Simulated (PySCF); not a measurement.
# Mn···H3P+: magnetic exchange, part 2 of 2

PySCF 2.14.0. Atoms count from 0. The steps go on from the part before.

### 4 Magnetic exchange: B3LYP/def2-TZVP

The job: settings as JSON, then the geometry in Å.

```
{"job": {"kind": "bs", "xc": "B3LYP", "grid": 1, "basis": "def2-TZVP", "rks": false}, "charge": 1, "high_spin_multiplicity": 7, "spin_sites": [[[0], 5], [[1, 2, 3, 4], 1]]}
Mn    -0.207000     0.000200    -2.656800
P     -0.207000     0.000200     0.664200
H      0.138000     0.729600     1.792500
H      0.138000     0.611800    -0.532200
H      0.138000    -1.341700     0.732300
```

With the program's defaults for keys left out, this is: B3LYP/def2-TZVP high-spin and broken-symmetry single points, gas phase.

What it wrote:

```text
high-spin state, multiplicity 7
final grid: 21280 points
cycle   1  E = -1481.6403872573  dE =  1.138e+01  |g| = 3.786e+00  |ddm| = 1.106e+01
cycle   2  E = -1435.5009205629  dE =  4.614e+01  |g| = 1.044e+01  |ddm| = 1.309e+01
cycle   3  E = -1469.9143592483  dE = -3.441e+01  |g| = 7.084e+00  |ddm| = 4.524e+00
cycle   4  E = -1474.2318592127  dE = -4.317e+00  |g| = 6.508e+00  |ddm| = 1.392e+00
cycle   5  E = -1475.8837118961  dE = -1.652e+00  |g| = 6.304e+00  |ddm| = 4.868e-01
cycle   6  E = -1476.6362312790  dE = -7.525e-01  |g| = 6.223e+00  |ddm| = 1.947e-01
cycle   7  E = -1477.8719851069  dE = -1.236e+00  |g| = 6.135e+00  |ddm| = 4.403e-01
cycle   8  E = -1475.4682397110  dE =  2.404e+00  |g| = 6.179e+00  |ddm| = 8.142e-01
cycle   9  E = -1480.2095772060  dE = -4.741e+00  |g| = 5.579e+00  |ddm| = 1.329e+00
cycle  10  E = -1389.9237045170  dE =  9.029e+01  |g| = 7.137e+00  |ddm| = 1.095e+01
[... 15 cycles left out ...]
cycle  26  E = -1479.3745481882  dE = -4.842e-01  |g| = 4.825e+00  |ddm| = 6.397e-01
cycle  27  E = -1482.4840268892  dE = -3.109e+00  |g| = 4.543e+00  |ddm| = 1.217e+00
cycle  28  E = -1373.4703221868  dE =  1.090e+02  |g| = 7.403e+00  |ddm| = 1.116e+01
cycle  29  E = -1484.5981733445  dE = -1.111e+02  |g| = 4.018e+00  |ddm| = 1.106e+01
cycle  30  E = -1491.6244731987  dE = -7.026e+00  |g| = 2.061e+00  |ddm| = 1.648e+00
cycle  31  E = -1493.6990182770  dE = -2.075e+00  |g| = 3.292e-01  |ddm| = 9.363e-01
cycle  32  E = -1493.6534420929  dE =  4.558e-02  |g| = 6.541e-01  |ddm| = 1.051e+00
cycle  33  E = -1493.7753111099  dE = -1.219e-01  |g| = 4.589e-01  |ddm| = 3.451e-01
cycle  34  E = -1493.8094281573  dE = -3.412e-02  |g| = 3.719e-01  |ddm| = 1.410e-01
cycle  35  E = -1493.8730200262  dE = -6.359e-02  |g| = 1.385e-01  |ddm| = 4.246e-01
SCF not converged, last energy = -1493.8730200262
restart with level shift 0.3
final grid: 21280 points
cycle   1  E = -1493.8788478585  dE = -5.828e-03  |g| = 1.392e-01  |ddm| = 1.929e-01
cycle   2  E = -1493.8801549564  dE = -1.307e-03  |g| = 1.196e-01  |ddm| = 1.178e-01
cycle   3  E = -1493.8830294041  dE = -2.874e-03  |g| = 1.390e-02  |ddm| = 4.908e-02
cycle   4  E = -1493.8832144106  dE = -1.850e-04  |g| = 5.242e-03  |ddm| = 1.636e-02
cycle   5  E = -1493.8833029183  dE = -8.851e-05  |g| = 3.598e-03  |ddm| = 1.090e-02
cycle   6  E = -1493.8833661744  dE = -6.326e-05  |g| = 3.004e-03  |ddm| = 9.155e-03
cycle   7  E = -1493.8834168184  dE = -5.064e-05  |g| = 3.477e-03  |ddm| = 1.018e-02
cycle   8  E = -1493.8834531496  dE = -3.633e-05  |g| = 2.747e-03  |ddm| = 7.282e-03
cycle   9  E = -1493.8834768757  dE = -2.373e-05  |g| = 4.460e-03  |ddm| = 8.904e-03
cycle  10  E = -1493.8834969549  dE = -2.008e-05  |g| = 3.941e-03  |ddm| = 6.056e-03
...
cycle  21  E = -1493.8835424332  dE = -2.644e-07  |g| = 6.303e-04  |ddm| = 6.222e-04
cycle  22  E = -1493.8835425965  dE = -1.633e-07  |g| = 5.887e-04  |ddm| = 5.460e-04
cycle  23  E = -1493.8835427268  dE = -1.304e-07  |g| = 5.073e-04  |ddm| = 4.379e-04
cycle  24  E = -1493.8835428201  dE = -9.323e-08  |g| = 4.281e-04  |ddm| = 3.639e-04
cycle  25  E = -1493.8835428977  dE = -7.760e-08  |g| = 3.095e-04  |ddm| = 3.173e-04
cycle  26  E = -1493.8835429428  dE = -4.517e-08  |g| = 2.365e-04  |ddm| = 2.512e-04
cycle  27  E = -1493.8835429705  dE = -2.764e-08  |g| = 1.741e-04  |ddm| = 1.994e-04
cycle  28  E = -1493.8835429867  dE = -1.623e-08  |g| = 1.367e-04  |ddm| = 1.538e-04
cycle  29  E = -1493.8835429972  dE = -1.046e-08  |g| = 1.060e-04  |ddm| = 1.233e-04
cycle  30  E = -1493.8835430035  dE = -6.341e-09  |g| = 8.578e-05  |ddm| = 1.001e-04
level shift removed, Fock matrix diagonalised once more
converged SCF energy = -1493.8835430035

broken-symmetry state, M_S = 2, start: spins of the second site flipped
final grid: 21280 points
cycle   1  E = -1493.8174668397  dE = -1.176e-02  |g| = 3.002e-01  |ddm| = 6.335e-01
cycle   2  E = -1493.6109693860  dE =  2.065e-01  |g| = 8.926e-01  |ddm| = 8.017e-01
cycle   3  E = -1493.8471887439  dE = -2.362e-01  |g| = 2.504e-02  |ddm| = 6.353e-01
cycle   4  E = -1493.8481383125  dE = -9.496e-04  |g| = 2.342e-02  |ddm| = 1.011e-01
cycle   5  E = -1493.8489083152  dE = -7.700e-04  |g| = 1.848e-02  |ddm| = 6.889e-02
cycle   6  E = -1493.8495346234  dE = -6.263e-04  |g| = 2.474e-02  |ddm| = 7.383e-02
cycle   7  E = -1493.8500118973  dE = -4.773e-04  |g| = 2.316e-02  |ddm| = 5.117e-02
cycle   8  E = -1493.8517902611  dE = -1.778e-03  |g| = 8.820e-03  |ddm| = 2.166e-01
cycle   9  E = -1493.8525823406  dE = -7.921e-04  |g| = 5.667e-03  |ddm| = 1.229e-01
cycle  10  E = -1493.8527792144  dE = -1.969e-04  |g| = 8.439e-03  |ddm| = 3.326e-02
[... 15 cycles left out ...]
cycle  26  E = -1493.8551959925  dE = -1.513e-05  |g| = 1.410e-03  |ddm| = 1.015e-02
cycle  27  E = -1493.8552030864  dE = -7.094e-06  |g| = 5.673e-03  |ddm| = 4.453e-02
cycle  28  E = -1493.8552173205  dE = -1.423e-05  |g| = 8.394e-04  |ddm| = 1.325e-02
cycle  29  E = -1493.8552219481  dE = -4.628e-06  |g| = 4.404e-04  |ddm| = 1.948e-02
cycle  30  E = -1493.8552233659  dE = -1.418e-06  |g| = 3.055e-04  |ddm| = 9.408e-03
cycle  31  E = -1493.8552243273  dE = -9.614e-07  |g| = 6.932e-04  |ddm| = 5.239e-03
cycle  32  E = -1493.8552252404  dE = -9.131e-07  |g| = 3.268e-04  |ddm| = 6.928e-03
cycle  33  E = -1493.8552261466  dE = -9.062e-07  |g| = 1.824e-04  |ddm| = 5.192e-03
cycle  34  E = -1493.8552269172  dE = -7.706e-07  |g| = 1.100e-04  |ddm| = 5.524e-03
cycle  35  E = -1493.8552275866  dE = -6.693e-07  |g| = 1.615e-04  |ddm| = 5.596e-03
SCF not converged, last energy = -1493.8552275866
restart with level shift 0.3
final grid: 21280 points
cycle   1  E = -1493.8265886347  dE = -2.088e-02  |g| = 9.526e-02  |ddm| = 2.312e-01
cycle   2  E = -1493.8351738975  dE = -8.585e-03  |g| = 7.728e-02  |ddm| = 1.462e-01
cycle   3  E = -1493.8407021324  dE = -5.528e-03  |g| = 4.160e-02  |ddm| = 1.092e-01
cycle   4  E = -1493.8445268438  dE = -3.825e-03  |g| = 2.711e-02  |ddm| = 1.070e-01
cycle   5  E = -1493.8464858946  dE = -1.959e-03  |g| = 2.241e-02  |ddm| = 7.120e-02
cycle   6  E = -1493.8477961187  dE = -1.310e-03  |g| = 1.482e-02  |ddm| = 5.777e-02
cycle   7  E = -1493.8486609159  dE = -8.648e-04  |g| = 1.406e-02  |ddm| = 5.148e-02
cycle   8  E = -1493.8492323493  dE = -5.714e-04  |g| = 1.021e-02  |ddm| = 4.058e-02
cycle   9  E = -1493.8496894143  dE = -4.571e-04  |g| = 1.181e-02  |ddm| = 4.357e-02
cycle  10  E = -1493.8499642839  dE = -2.749e-04  |g| = 9.031e-03  |ddm| = 2.604e-02
...
cycle  60  E = -1493.8551265690  dE =  1.354e-08  |g| = 1.141e-03  |ddm| = 1.245e-03
cycle  61  E = -1493.8551387673  dE = -1.220e-05  |g| = 3.467e-03  |ddm| = 1.648e-02
cycle  62  E = -1493.8551496185  dE = -1.085e-05  |g| = 4.304e-03  |ddm| = 1.544e-02
cycle  63  E = -1493.8551604492  dE = -1.083e-05  |g| = 3.381e-03  |ddm| = 1.068e-02
cycle  64  E = -1493.8551677033  dE = -7.254e-06  |g| = 1.887e-03  |ddm| = 5.550e-03
cycle  65  E = -1493.8551752176  dE = -7.514e-06  |g| = 2.504e-03  |ddm| = 1.237e-02
cycle  66  E = -1493.8551818366  dE = -6.619e-06  |g| = 2.045e-03  |ddm| = 8.957e-03
cycle  67  E = -1493.8551864453  dE = -4.609e-06  |g| = 1.143e-03  |ddm| = 5.280e-03
cycle  68  E = -1493.8551903876  dE = -3.942e-06  |g| = 1.513e-03  |ddm| = 7.147e-03
cycle  69  E = -1493.8551947480  dE = -4.360e-06  |g| = 1.594e-03  |ddm| = 8.351e-03
cycle  70  E = -1493.8551982274  dE = -3.479e-06  |g| = 1.211e-03  |ddm| = 5.815e-03
SCF not converged, last energy = -1493.8551982274

<S^2> high spin = 12.0032, broken symmetry = 6.7886
E(HS) - E(BS) = -6220.96 cm-1
J_noodleman = 1244.19 cm-1
J_unprojected = 1036.83 cm-1
J_yamaguchi = 1192.99 cm-1
```

Wall time 19 s (1 thread of Intel Xeon 6975P-C, shared host); peak memory 0.3 GiB.

Diagnosis: the SCF of the broken-symmetry state did not converge, so J is no result here.

### 5 Magnetic exchange: CASSCF and SC-NEVPT2/STO-3G (6,6)

The job: settings as JSON, then the geometry in Å.

```
{"job": {"kind": "cas", "basis": "STO-3G", "active": "magnetic", "zfs": false, "fc": false, "x2c": false}, "charge": 1, "high_spin_multiplicity": 7, "spin_sites": [[[0], 5], [[1, 2, 3, 4], 1]]}
Mn    -0.207000     0.000200    -2.656800
P     -0.207000     0.000200     0.664200
H      0.138000     0.729600     1.792500
H      0.138000     0.611800    -0.532200
H      0.138000    -1.341700     0.732300
```

With the program's defaults for keys left out, this is: CASSCF and SC-NEVPT2/STO-3G spin states, gas phase.

What it wrote:

```text
start orbitals: natural orbitals of the high-spin HF determinant (not converged)
active space: 6 electrons in 6 orbitals, 18 closed; orbitals optimised for multiplicities 7 5
macro   0  E = -1475.9282539844  dE =  0.000e+00  |g| = 4.464e-01
macro   1  E = -1476.0107020581  dE = -8.245e-02  |g| = 2.827e-01
macro   2  E = -1476.0315588845  dE = -2.086e-02  |g| = 1.090e-01
macro   3  E = -1476.0335052927  dE = -1.946e-03  |g| = 3.381e-02
macro   4  E = -1476.0344860819  dE = -9.808e-04  |g| = 2.627e-02
macro   5  E = -1476.0361099321  dE = -1.624e-03  |g| = 6.958e-02
macro   6  E = -1476.0407656409  dE = -4.656e-03  |g| = 1.782e-01
macro   7  E = -1476.0440339857  dE = -3.268e-03  |g| = 2.754e-01
macro   8  E = -1476.0605617080  dE = -1.653e-02  |g| = 8.757e-02
macro   9  E = -1476.0664090766  dE = -5.847e-03  |g| = 4.491e-02
macro  10  E = -1476.0684650847  dE = -2.056e-03  |g| = 4.517e-02
macro  11  E = -1476.0705846212  dE = -2.120e-03  |g| = 1.240e-01
macro  12  E = -1476.0632989809  step rejected
macro  13  E = -1476.0698306877  step rejected
macro  14  E = -1476.0709620401  dE = -3.774e-04  |g| = 1.213e-01
macro  15  E = -1476.0715833458  dE = -6.213e-04  |g| = 1.049e-01
macro  16  E = -1476.0720165631  dE = -4.332e-04  |g| = 8.134e-02
macro  17  E = -1476.0723204491  dE = -3.039e-04  |g| = 5.622e-02
macro  18  E = -1476.0726082150  dE = -2.878e-04  |g| = 2.615e-02
macro  19  E = -1476.0727142051  dE = -1.060e-04  |g| = 1.375e-02
macro  20  E = -1476.0727433501  dE = -2.914e-05  |g| = 8.173e-03
macro  21  E = -1476.0727523908  dE = -9.041e-06  |g| = 4.591e-03
macro  22  E = -1476.0727575871  dE = -5.196e-06  |g| = 3.574e-03
macro  23  E = -1476.0727618315  dE = -4.244e-06  |g| = 3.164e-03
macro  24  E = -1476.0727639138  dE = -2.082e-06  |g| = 1.331e-03
macro  25  E = -1476.0727654578  dE = -1.544e-06  |g| = 9.785e-04
macro  26  E = -1476.0727657364  dE = -2.785e-07  |g| = 7.360e-04
macro  27  E = -1476.0727658549  dE = -1.185e-07  |g| = 2.223e-04
macro  28  E = -1476.0727658662  dE = -1.127e-08  |g| = 8.793e-05
CASSCF converged, mean energy = -1476.0727658662
2S+1 = 7  root 0  E(CAS) = -1476.08203805  E(NEVPT2) = -1476.15561776  occupations 1.000 1.000 1.000 1.000 1.000 1.000
2S+1 = 5  root 0  E(CAS) = -1476.06349368  E(NEVPT2) = -1476.16684881  occupations 1.843 1.000 1.000 1.000 1.000 0.157
```

Wall time 0.8 s (1 thread of Intel Xeon 6975P-C, shared host); peak memory 0.3 GiB.

In the low-spin state two of the magnetic electrons pair up in one orbital, so J is a formal number.

J and the spin gap of this run are not to be taken as properties: the high-spin state holds 5.97 and 0.03 unpaired electrons on sites meant for 5 and 1; the basis is very small.

### 6 Magnetic exchange: CASSCF and SC-NEVPT2/def2-TZVP (6,6)

The job: settings as JSON, then the geometry in Å.

```
{"job": {"kind": "cas", "basis": "def2-TZVP", "active": "magnetic", "zfs": false, "fc": false}, "charge": 1, "high_spin_multiplicity": 7, "spin_sites": [[[0], 5], [[1, 2, 3, 4], 1]]}
Mn    -0.207000     0.000200    -2.656800
P     -0.207000     0.000200     0.664200
H      0.138000     0.729600     1.792500
H      0.138000     0.611800    -0.532200
H      0.138000    -1.341700     0.732300
```

Level: CASSCF and SC-NEVPT2/def2-TZVP spin states, gas phase.

What it wrote:

```text
start orbitals: natural orbitals of the high-spin HF determinant (not converged)
active space: 6 electrons in 6 orbitals, 18 closed; orbitals optimised for multiplicities 7 5
macro   0  E = -1491.8898961682  dE =  0.000e+00  |g| = 3.315e-01
macro   1  E = -1491.9089872149  dE = -1.909e-02  |g| = 1.493e-01
macro   2  E = -1491.9107029300  dE = -1.716e-03  |g| = 8.528e-02
macro   3  E = -1491.9112601239  dE = -5.572e-04  |g| = 2.804e-02
macro   4  E = -1491.9114201673  dE = -1.600e-04  |g| = 1.473e-02
macro   5  E = -1491.9115097876  dE = -8.962e-05  |g| = 1.096e-02
macro   6  E = -1491.9115549206  dE = -4.513e-05  |g| = 7.169e-03
macro   7  E = -1491.9115975067  dE = -4.259e-05  |g| = 7.272e-03
macro   8  E = -1491.9116659057  dE = -6.840e-05  |g| = 1.246e-02
macro   9  E = -1491.9120704547  dE = -4.045e-04  |g| = 5.046e-02
macro  10  E = -1491.9137718548  dE = -1.701e-03  |g| = 1.122e-01
macro  11  E = -1491.9200249422  dE = -6.253e-03  |g| = 2.964e-01
macro  12  E = -1491.9424637444  dE = -2.244e-02  |g| = 2.025e-01
macro  13  E = -1491.9996883449  dE = -5.722e-02  |g| = 3.682e-01
macro  14  E = -1492.0168765335  dE = -1.719e-02  |g| = 3.855e-01
macro  15  E = -1492.0452039748  dE = -2.833e-02  |g| = 1.195e-01
macro  16  E = -1492.0504648041  dE = -5.261e-03  |g| = 4.336e-02
macro  17  E = -1492.0507724138  dE = -3.076e-04  |g| = 2.489e-02
macro  18  E = -1492.0508587026  dE = -8.629e-05  |g| = 7.705e-03
macro  19  E = -1492.0508751965  dE = -1.649e-05  |g| = 3.477e-03
macro  20  E = -1492.0508797690  dE = -4.573e-06  |g| = 1.519e-03
macro  21  E = -1492.0508803726  dE = -6.037e-07  |g| = 7.052e-04
macro  22  E = -1492.0508805933  dE = -2.207e-07  |g| = 3.509e-04
macro  23  E = -1492.0508806350  dE = -4.168e-08  |g| = 1.875e-04
CASSCF converged, mean energy = -1492.0508806350
2S+1 = 7  root 0  E(CAS) = -1492.07378954  E(NEVPT2) = -1492.66646002  occupations 1.000 1.000 1.000 1.000 1.000 1.000
2S+1 = 5  root 0  E(CAS) = -1492.02797173  E(NEVPT2) = -1492.62340978  occupations 1.063 1.000 1.000 1.000 1.000 0.937
```

It took 5.3 s on 1 thread of Intel Xeon 6975P-C, shared host; peak memory 0.3 GiB.

J and the spin gap of this run are not to be taken as properties: the high-spin state holds 5.99 and 0.01 unpaired electrons on sites meant for 5 and 1.

### 7 Summary of results

What follows sums up all 2 parts.

```
         quantity                               value
exchange coupling       no level gives a usable value
             runs  2 failed, 0 ended on unsound input
```

Step 2 is set aside for J and the spin gap: the high-spin state holds 5.99 and 0.01 unpaired electrons on sites meant for 5 and 1. Step 5 is set aside for J and the spin gap: the high-spin state holds 5.97 and 0.03 unpaired electrons on sites meant for 5 and 1.
